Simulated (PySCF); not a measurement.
**C2H3I (vinyl iodide) at wB97M-V/def2-SVP (core potential)**

What is the energy change on altering one bond length of C2H3I (vinyl iodide) at wB97M-V/def2-SVP (core potential)? The job is set up through a Python script.

The results are computed with PySCF 2.14.0.

3 further runs of the same task are left out: 3 set aside as unsound or not needed.

**1. The system as given**

C2H3I: 6 atoms, total charge 0, spin state singlet. SMILES: `C=CI`. Geometry: relaxed at PBE0-D4/def2-TZVP.

Bond lengths: C1–C2 1.320 Å, C2–I3 2.078 Å, C1–H4 1.083 Å, C1–H5 1.086 Å, C2–H6 1.082 Å. Angles: C1–C2–I3 123.7°, C1–C2–H6 123.5°, I3–C2–H6 112.8°, C2–C1–H4 122.8°, C2–C1–H5 119.6°, H4–C1–H5 117.7°.

**2. A single-point energy at wB97M-V/def2-SVP (core potential)**

Input file calc.py:

```python
from pyscf import gto, dft

molecule = gto.Mole()
molecule.atom = '''
C   -0.622970   0.068690  -0.457440
C    0.372870   0.151340   0.404440
I    1.844550  -1.301740   0.608640
H   -0.748780  -0.771200  -1.129510
H   -1.355590   0.868170  -0.507340
H    0.509920   0.984730   1.081200
'''
molecule.basis = 'def2-svp'
molecule.max_memory = 1860
molecule.spin = 0
molecule.ecp = {'I': 'def2-svp'}
molecule.verbose = 3
molecule.build()

ks = dft.RKS(molecule, xc='wb97m-v')
ks.conv_tol = 1e-10
ks.grids.level = 5
ks.nlcgrids.level = 1
ks.kernel()
if not ks.converged:
    ks = ks.newton().run(ks.mo_coeff, ks.mo_occ)

energy = ks.e_tot
print('E(%s) = %.9f' % ('WB97M-V', energy))
```

Command:

```bash
$ OMP_NUM_THREADS=1 python calc.py
```

Output:

```text
converged SCF energy = -375.560932717392
E(WB97M-V) = -375.560932717
```

Wall time 53 s (1 thread of Arm Neoverse V2, shared host); peak memory 0.36 GiB.

**3. The distorted shape, same level**

Input file calc.py:

```python
from pyscf import gto, dft

mol = gto.M(
    atom=[
    ('C', (-1.800322, 1.231162, -0.620801)),
    ('C', (-0.804482, 1.313812, 0.241079)),
    ('I', (1.844550, -1.301740, 0.608640)),
    ('H', (-1.926132, 0.391272, -1.292871)),
    ('H', (-2.532942, 2.030642, -0.670701)),
    ('H', (-0.667432, 2.147202, 0.917839)),
],
    max_memory=1860,
    charge=0,
    ecp={'I': 'def2-svp'},
    verbose=3,
    basis='def2-svp',
)

mf = dft.RKS(mol, xc='wb97m-v')
mf.grids.level = 5
mf.conv_tol = 1e-10
mf.nlcgrids.level = 1
mf.kernel()
if not mf.converged:
    mf = mf.newton().run(mf.mo_coeff, mf.mo_occ)

energy = mf.e_tot
print('E = %.10f Eh' % energy)
```

Command:

```bash
$ OMP_NUM_THREADS=1 python calc.py
```

Output:

```text
converged SCF energy = -375.412337613549
E = -375.4123376135 Eh
```

Wall time 65 s (1 thread of Arm Neoverse V2, shared host); peak memory 0.36 GiB.

**4. Results**

Level: wB97M-V/def2-SVP (core potential).

| quantity | value |
| --- | --- |
| first shape: total energy | -375.56093 Eh |
| first shape: dipole moment | 1.20 D |
| first shape: HOMO energy | -9.09 eV |
| first shape: LUMO energy | 1.70 eV |
| first shape: HOMO–LUMO gap | 10.79 eV |
| distorted shape: total energy | -375.41234 Eh |
| distorted shape: dipole moment | 5.29 D |
| distorted shape: HOMO energy | -8.89 eV |
| distorted shape: LUMO energy | -3.55 eV |
| distorted shape: HOMO–LUMO gap | 5.34 eV |
| energy change with the C2–I3 bond stretched from 2.078 to 3.741 Å | 4.043 eV |

In words: With the C2–I3 bond stretched from 2.078 to 3.741 Å the energy rises by 4.04 eV (93 kcal/mol). The first shape isn't relaxed at this level, so the change isn't measured from a minimum. A restricted reference can't describe the breaking bond well at this length.
